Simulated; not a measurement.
# A two-dimensional sheet of InP of the honeycomb type: a line through a two-coordinate scan, part 2 of 2

Aim: follow the energy of a two-dimensional sheet of InP of the honeycomb type (2 atoms in the cell) along one coordinate, lattice constant a of the sheet (both vectors scaled alike), with the other held at buckling: height of In1 above P2 = 0.857 Å.

DFT r2SCAN, scalar-relativistic, plane waves, PAW.

## 7. The run at (4.272 Å, 0.857 Å)

Contents of input.yaml:

```yaml
crystal:
  lattice:
    - [4.272, 0.0, 0.0]
    - [-2.136, 3.699660525, 0.0]
    - [0.0, 0.0, 28.0]
  atoms:
    - { symbol: In, position: [0.3333333333, 0.6666666667, 0.5153035714] }
    - { symbol: P, position: [0.6666666667, 0.3333333333, 0.4846964286] }
  periodic: [true, true, false]
basis:
  ecutwfc: 500
kpoints:
  mp_grid: { grid: [9, 9, 1] }
hamiltonian:
  xc: r2scan
scf:
  occupations: { method: gaussian, width: 0.02 }
output:
  forces: true
  stress: true
  eigenvalues: true
```

Started as:

```
$ dft run input.yaml --threads 1 --pin off --max-ram 3072MiB --backend cpu --events-out ev --progress --plain --runs-dir out
```

Log:

```text
[... 36 lines left out ...]
SCF 1 converged in 8 iterations: F = -6370.421822 eV  dr2 = 1.02e-8
SCF converged after 8 iterations
Free energy (F): -6370.421822 eV
Harris-Foulkes:  -6370.421822 eV  (|F-HF|=6.52e-9)
Internal energy: -6370.421822 eV  (E = F + TS)
E sigma→0 (E₀):  -6370.421822 eV
Fermi energy:    -4.289123 eV
--- Per-component energies (eV) ---
  E_band       = -265.724054
  E_kinetic    = 307.264590
  E_local      = -12990.203190  (includes V_loc(G=0)·N_el)
  E_nonlocal   = 400.758120
  E_hartree    = 6246.760352
  E_xc         = -256.193844
  E_vxc        = -167.877989  (∫ρ·V_xc dr)
  E_paw        = -4759.701619  (= ΣΔE_a)
  E_vpaw       = -319.863614  (= ΣTr[D̂ρ^β])
  E_aug_tail   = 0.000008  (compensation charges beyond the density's cutoff)
  E_vtau       = 10.677623  (kinetic-family band-sum trace: ∫τ·v_τ [+ j·A + Jᵃ·Aᵃ] dr)
  E_ewald      = 4680.019057
  E_core_change = 0.874704  (= ΣΔE_core)
  E_smearing   = -0.000000  (= −TS)
  E_closure    = 0.000000  (closes the sum)
  Σ components = -6370.421822   (vs F -6370.421822, Δ=0.00e0)
--- Forces (eV/Å), atoms counted from 1 ---
  atom   1  In    -0.00000000    -0.00000000    -1.24156930
  atom   2  P      0.00000000     0.00000000     1.24159101
  max |Σ_I F_I| component: 2.17e-5 eV/Å
--- 2D stress c σ (N/m, compression-positive) ---
       -2.379131       0.000000       0.000000
        0.000000      -2.379131       0.000000
        0.000000       0.000000       0.000000
  P = ½ c Tr σ = -2.3791 N/m
--- Band table (eV; the first three rows and the last of 12) ---
  k-point 0: bands = ["-19.5550", "-19.4639", "-19.4639", "-19.3529", "-19.3529", "-15.2480", "-7.6752", "-5.0519", "-5.0519", "-3.5266", "-1.9751 (-1.9751°)", "-0.5628", "0.2268"]
  k-point 1: bands = ["-19.5518", "-19.4696", "-19.4632", "-19.3552", "-19.3473", "-15.1447", "-7.7178", "-5.7519", "-5.2213", "-3.1132", "-1.6529 (-1.6529°)", "-0.4371", "0.0255"]
  k-point 2: bands = ["-19.5467", "-19.4811", "-19.4620", "-19.3608", "-19.3322", "-14.8534", "-8.1788", "-6.3339", "-5.5929", "-2.9187", "-1.4230 (-1.4230°)", "-0.1893", "0.2828"]
  k-point 11: bands = ["-19.5458", "-19.4848", "-19.4691", "-19.3598", "-19.3133", "-13.8479", "-9.8923", "-7.5101", "-5.3703", "-3.4942", "-0.1805", "1.1775", "1.2010"]
  ° read free of the cell's end (the report's vacuum.weakly_bound_levels)
```

It took 23 s on 1 thread of Intel Xeon Platinum 8488C (Sapphire Rapids), shared host; peak memory 1.4 GiB.

Read from this run: gap on the mesh 1.53 eV; ionisation potential 4.23 eV (top face), 5.88 eV (bottom face); electron affinity 2.70 eV (top face), 4.35 eV (bottom face).

## 8. Grid point (4.339 Å, 0.857 Å)

input.yaml: that of step 7 with these lines changed.

```diff
@@ -2,4 +2,4 @@
   lattice:
-    - [4.272, 0.0, 0.0]
-    - [-2.136, 3.699660525, 0.0]
+    - [4.339, 0.0, 0.0]
+    - [-2.1695, 3.757684227, 0.0]
     - [0.0, 0.0, 28.0]
```

Started as:

```
$ dft run input.yaml --threads 1 --pin off --max-ram 3072MiB --backend cpu --events-out ev --progress --plain --runs-dir out
```

Log:

```text
[... 36 lines left out ...]
SCF 1 converged in 8 iterations: F = -6370.337034 eV  dr2 = 6.98e-9
SCF converged after 8 iterations
Free energy (F): -6370.337034 eV
Harris-Foulkes:  -6370.337034 eV  (|F-HF|=1.18e-9)
Internal energy: -6370.337034 eV  (E = F + TS)
E sigma→0 (E₀):  -6370.337034 eV
Fermi energy:    -4.416349 eV
--- Per-component energies (eV) ---
  E_band       = -265.849421
  E_kinetic    = 306.373716
  E_local      = -12652.800363  (includes V_loc(G=0)·N_el)
  E_nonlocal   = 400.651684
  E_hartree    = 6078.136716
  E_xc         = -255.782051
  E_vxc        = -167.322116  (∫ρ·V_xc dr)
  E_paw        = -4759.591672  (= ΣΔE_a)
  E_vpaw       = -319.705783  (= ΣTr[D̂ρ^β])
  E_aug_tail   = 0.000008  (compensation charges beyond the density's cutoff)
  E_vtau       = 10.681208  (kinetic-family band-sum trace: ∫τ·v_τ [+ j·A + Jᵃ·Aᵃ] dr)
  E_ewald      = 4511.800223
  E_core_change = 0.874704  (= ΣΔE_core)
  E_smearing   = -0.000000  (= −TS)
  E_closure    = 0.000000  (closes the sum)
  Σ components = -6370.337034   (vs F -6370.337034, Δ=0.00e0)
--- Forces (eV/Å), atoms counted from 1 ---
  atom   1  In    -0.00000000    -0.00000000    -1.29076629
  atom   2  P      0.00000000     0.00000000     1.29077252
  max |Σ_I F_I| component: 6.24e-6 eV/Å
--- 2D stress c σ (N/m, compression-positive) ---
       -3.032403      -0.000000       0.000000
        0.000000      -3.032403       0.000000
        0.000000       0.000000       0.000000
  P = ½ c Tr σ = -3.0324 N/m
--- Band table (eV; the first three rows and the last of 12) ---
  k-point 0: bands = ["-19.5834", "-19.4952", "-19.4952", "-19.3858", "-19.3858", "-15.1325", "-7.6518", "-5.1272", "-5.1272", "-3.7057", "-2.0275 (-2.0275°)", "-0.5459", "0.1451"]
  k-point 1: bands = ["-19.5801", "-19.5003", "-19.4949", "-19.3881", "-19.3806", "-15.0363", "-7.7205", "-5.7797", "-5.2851", "-3.2466", "-1.7622 (-1.7622°)", "-0.4309", "-0.0982"]
  k-point 2: bands = ["-19.5732", "-19.5118", "-19.4946", "-19.3937", "-19.3670", "-14.7664", "-8.2169", "-6.2793", "-5.6331", "-3.0154", "-1.5364 (-1.5364°)", "-0.2249", "0.1942"]
  k-point 11: bands = ["-19.5615", "-19.5246", "-19.5015", "-19.3944", "-19.3497", "-13.8560", "-9.8390", "-7.4275", "-5.3623", "-3.5454", "-0.2089", "0.9089", "1.0924"]
  ° read free of the cell's end (the report's vacuum.weakly_bound_levels)
```

Run time: 19 s. Hardware: 1 thread of Intel Xeon Platinum 8488C (Sapphire Rapids), shared host; peak memory 1.4 GiB.

From the log: gap on the mesh 1.42 eV; ionisation potential 4.32 eV (top face), 5.93 eV (bottom face); electron affinity 2.90 eV (top face), 4.51 eV (bottom face).

## 9. The run at (4.407 Å, 0.857 Å)

input.yaml: that of step 8 with these lines changed.

```diff
@@ -2,4 +2,4 @@
   lattice:
-    - [4.339, 0.0, 0.0]
-    - [-2.1695, 3.757684227, 0.0]
+    - [4.407, 0.0, 0.0]
+    - [-2.2035, 3.8165739545, 0.0]
     - [0.0, 0.0, 28.0]
```

Started as:

```
$ dft run input.yaml --threads 1 --pin off --max-ram 3072MiB --backend cpu --events-out ev --progress --plain --runs-dir out
```

Log:

```text
[... 36 lines left out ...]
SCF 1 converged in 8 iterations: F = -6370.230763 eV  dr2 = 7.46e-8
SCF converged after 8 iterations
Free energy (F): -6370.230763 eV
Harris-Foulkes:  -6370.230763 eV  (|F-HF|=5.82e-8)
Internal energy: -6370.230763 eV  (E = F + TS)
E sigma→0 (E₀):  -6370.230763 eV
Fermi energy:    -4.537606 eV
--- Per-component energies (eV) ---
  E_band       = -265.948208
  E_kinetic    = 305.545157
  E_local      = -12326.685428  (includes V_loc(G=0)·N_el)
  E_nonlocal   = 400.554112
  E_hartree    = 5915.137386
  E_xc         = -255.398679
  E_vxc        = -166.807842  (∫ρ·V_xc dr)
  E_paw        = -4759.463643  (= ΣΔE_a)
  E_vpaw       = -319.516872  (= ΣTr[D̂ρ^β])
  E_aug_tail   = 0.000008  (compensation charges beyond the density's cutoff)
  E_vtau       = 10.689203  (kinetic-family band-sum trace: ∫τ·v_τ [+ j·A + Jᵃ·Aᵃ] dr)
  E_ewald      = 4349.205620
  E_core_change = 0.874704  (= ΣΔE_core)
  E_smearing   = -0.000000  (= −TS)
  E_closure    = -0.000000  (closes the sum)
  Σ components = -6370.230763   (vs F -6370.230763, Δ=0.00e0)
--- Forces (eV/Å), atoms counted from 1 ---
  atom   1  In    -0.00000000    -0.00000000    -1.31894484
  atom   2  P      0.00000000     0.00000000     1.31886891
  max |Σ_I F_I| component: 7.59e-5 eV/Å
--- 2D stress c σ (N/m, compression-positive) ---
       -3.556253       0.000000       0.000000
        0.000000      -3.556253       0.000000
        0.000000       0.000000       0.000000
  P = ½ c Tr σ = -3.5563 N/m
--- Band table (eV; the first three rows and the last of 12) ---
  k-point 0: bands = ["-19.6116", "-19.5266", "-19.5266", "-19.4169", "-19.4169", "-15.0204", "-7.6372", "-5.1922", "-5.1922", "-3.8832", "-2.0632 (-2.0632°)", "-0.5286", "0.0116"]
  k-point 1: bands = ["-19.6083", "-19.5310", "-19.5266", "-19.4192", "-19.4122", "-14.9312", "-7.7311", "-5.7960", "-5.3393", "-3.3922", "-1.8459 (-1.8459°)", "-0.4284", "-0.2128"]
  k-point 2: bands = ["-19.6007", "-19.5415", "-19.5268", "-19.4248", "-19.4002", "-14.6818", "-8.2522", "-6.2234", "-5.6650", "-3.1213", "-1.6361 (-1.6361°)", "-0.2790", "0.1162"]
  k-point 11: bands = ["-19.5795", "-19.5623", "-19.5332", "-19.4269", "-19.3846", "-13.8593", "-9.7847", "-7.3438", "-5.3520", "-3.5947", "-0.2367", "0.6503", "0.9741"]
  ° read free of the cell's end (the report's vacuum.weakly_bound_levels)
```

Run time: 36 s. Hardware: 1 thread of Intel Xeon Platinum 8488C (Sapphire Rapids), shared host; peak memory 1.7 GiB.

Read from this run: gap on the mesh 1.31 eV; ionisation potential 4.41 eV (top face), 5.97 eV (bottom face); electron affinity 3.10 eV (top face), 4.66 eV (bottom face).

## 10. Results

The summary covers parts 1 to 2.

| lattice constant a of the sheet (both vectors scaled alike) (Å) | step | energy (meV/atom) | slope (meV/atom per Å) | band gap on the k-mesh (eV) |
| --- | --- | --- | --- | --- |
| 3.935 | – | 64 | −827 | 1.22 |
| 4.002 | 3 | 21 | −463 | 1.32 |
| 4.070 | 4 | 0.45 | −144 | 1.40 |
| 4.137 | 5 | 0 | 124 | 1.46 |
| 4.204 | 6 | 16 | 353 | 1.51 |
| 4.272 | 7 | 47 | 549 | 1.53 |
| 4.339 | 8 | 89 | 711 | 1.42 |
| 4.407 | 9 | 143 | 847 | 1.31 |

Energies count from the lowest point of the line. Rows without a step come from runs not printed here or follow by symmetry. Slopes come from the forces (and the stress, where the cell changes), not from differences of energies.

Along the line the energy is lowest at 4.137 Å. Energies and slopes round the minimum, fitted together, put the minimum at 4.1048 Å, with a curvature of about 4000 meV/atom per Å². The highest point computed, at 4.407 Å, lies 143 meV/atom above the lowest. This is one cut through a surface in two coordinates; the map's lowest point lies off it.

These are semilocal Kohn-Sham gaps, which aren't the measured quantity. Such gaps usually fall short of the measured ones.
